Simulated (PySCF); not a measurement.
# C₄HBrOS: geometry

Wanted: the geometry of C₄HBrOS (`O=c1c(Br)c1C=S`), by calculation.

Programs: PySCF 2.14.0. Each step states its level of theory. These are calculated values for one molecule in the gas phase, unless marked as measured. Atoms count from 0, in the outputs and in this text.

### 1 The molecule as given

8 atoms, charge 0, multiplicity 1; geometry from: GFN2-xTB.

Bonds of the start (Å): O0–C1 1.19, C1–C2 1.43, C2–Br3 1.84, C2–C4 1.37, C4–C5 1.41, C5–S6 1.63, C4–C1 1.45, C5–H7 1.09.

### 2 Optimising the geometry at PBE0-D3(BJ)/def2-SVP

Job settings and geometry (Å):

```
{"job": {"xc": "PBE0", "basis": "def2-SVP", "d3": "d3bj", "grid": 2, "kind": "geom"}, "charge": 0, "multiplicity": 1}
O      1.507436     2.099630    -0.333564
C      1.042873     1.021758    -0.170157
C      1.166996    -0.377427     0.105020
Br     2.119241    -1.941603     0.296090
C     -0.095251     0.126106    -0.065205
C     -1.478824    -0.123229    -0.050616
S     -2.131651    -1.412181     0.712100
H     -2.121762     0.616358    -0.518233
```

Launch:

```sh
OMP_NUM_THREADS=1 python excited_run.py task.json out
```

The driver reads the jobs from task.json and runs them one after another.

The program printed:

```text
step   0  E = -3199.19217078  max force = 0.034194
step   1  E = -3199.19386981  max force = 0.006081
step   2  E = -3199.19399261  max force = 0.002615
step   3  E = -3199.19404780  max force = 0.000689
step   4  E = -3199.19406859  max force = 0.000630
step   5  E = -3199.19408784  max force = 0.002356
step   6  E = -3199.19411548  max force = 0.001533
step   7  E = -3199.19414379  max force = 0.000618
step   8  E = -3199.19415424  max force = 0.000334
optimisation converged
```

Run time: 65 s. Hardware: 1 thread of Arm Neoverse V1, shared host; peak memory 0.67 GiB.

The steps of the relaxation:

| step | energy from step 0 (eV) | largest force component (eV/Å) |
| --- | --- | --- |
| 0 | 0.0000 | 1.7583 |
| 1 | -0.0462 | 0.3127 |
| 2 | -0.0496 | 0.1345 |
| 3 | -0.0511 | 0.0354 |
| 4 | -0.0516 | 0.0324 |
| 5 | -0.0522 | 0.1212 |
| 6 | -0.0529 | 0.0788 |
| 7 | -0.0537 | 0.0318 |
| 8 | -0.0540 | 0.0172 |

Distances of close pairs at the start and the end, largest changes first:

| bond | before (Å) | after (Å) | change (Å) |
| --- | --- | --- | --- |
| C4–C5 | 1.406 | 1.442 | +0.036 |
| C2–C4 | 1.370 | 1.354 | -0.016 |
| C5–H7 | 1.086 | 1.100 | +0.014 |
| C5–S6 | 1.634 | 1.622 | -0.012 |
| C1–C2 | 1.431 | 1.442 | +0.010 |
| O0–C1 | 1.185 | 1.192 | +0.007 |
| C2–Br3 | 1.841 | 1.835 | -0.006 |
| C1–C4 | 1.452 | 1.448 | -0.004 |

Where it ended (Å):

```
O     1.54184    2.10166   -0.40148
C     1.06508    1.02974   -0.18937
C     1.16400   -0.37695    0.11126
Br    2.05005   -1.94608    0.45602
C    -0.07457    0.14940   -0.03571
C    -1.49234   -0.11561   -0.02116
S    -2.11492   -1.57783    0.30163
H    -2.13615    0.74863   -0.24142
```

| at the end point | value |
| --- | --- |
| point group (found at 0.08 Å tolerance) | Cs |
| rotational constants (GHz, main isotopes) | 1.566, 1.023, 0.619 |
| dipole moment (D) | 2.00 |

### 3 What came out

| quantity | value |
| --- | --- |
| point group | Cs |
| rotational constants (main isotopes) | 1.57, 1.02, 0.62 GHz |

What this shows: Over 8 steps the energy fell by 0.054 eV; of the close pairs, C4–C5 changed most, 1.406 to 1.442 Å. No frequency check was run at this level, so the end point may be a saddle.
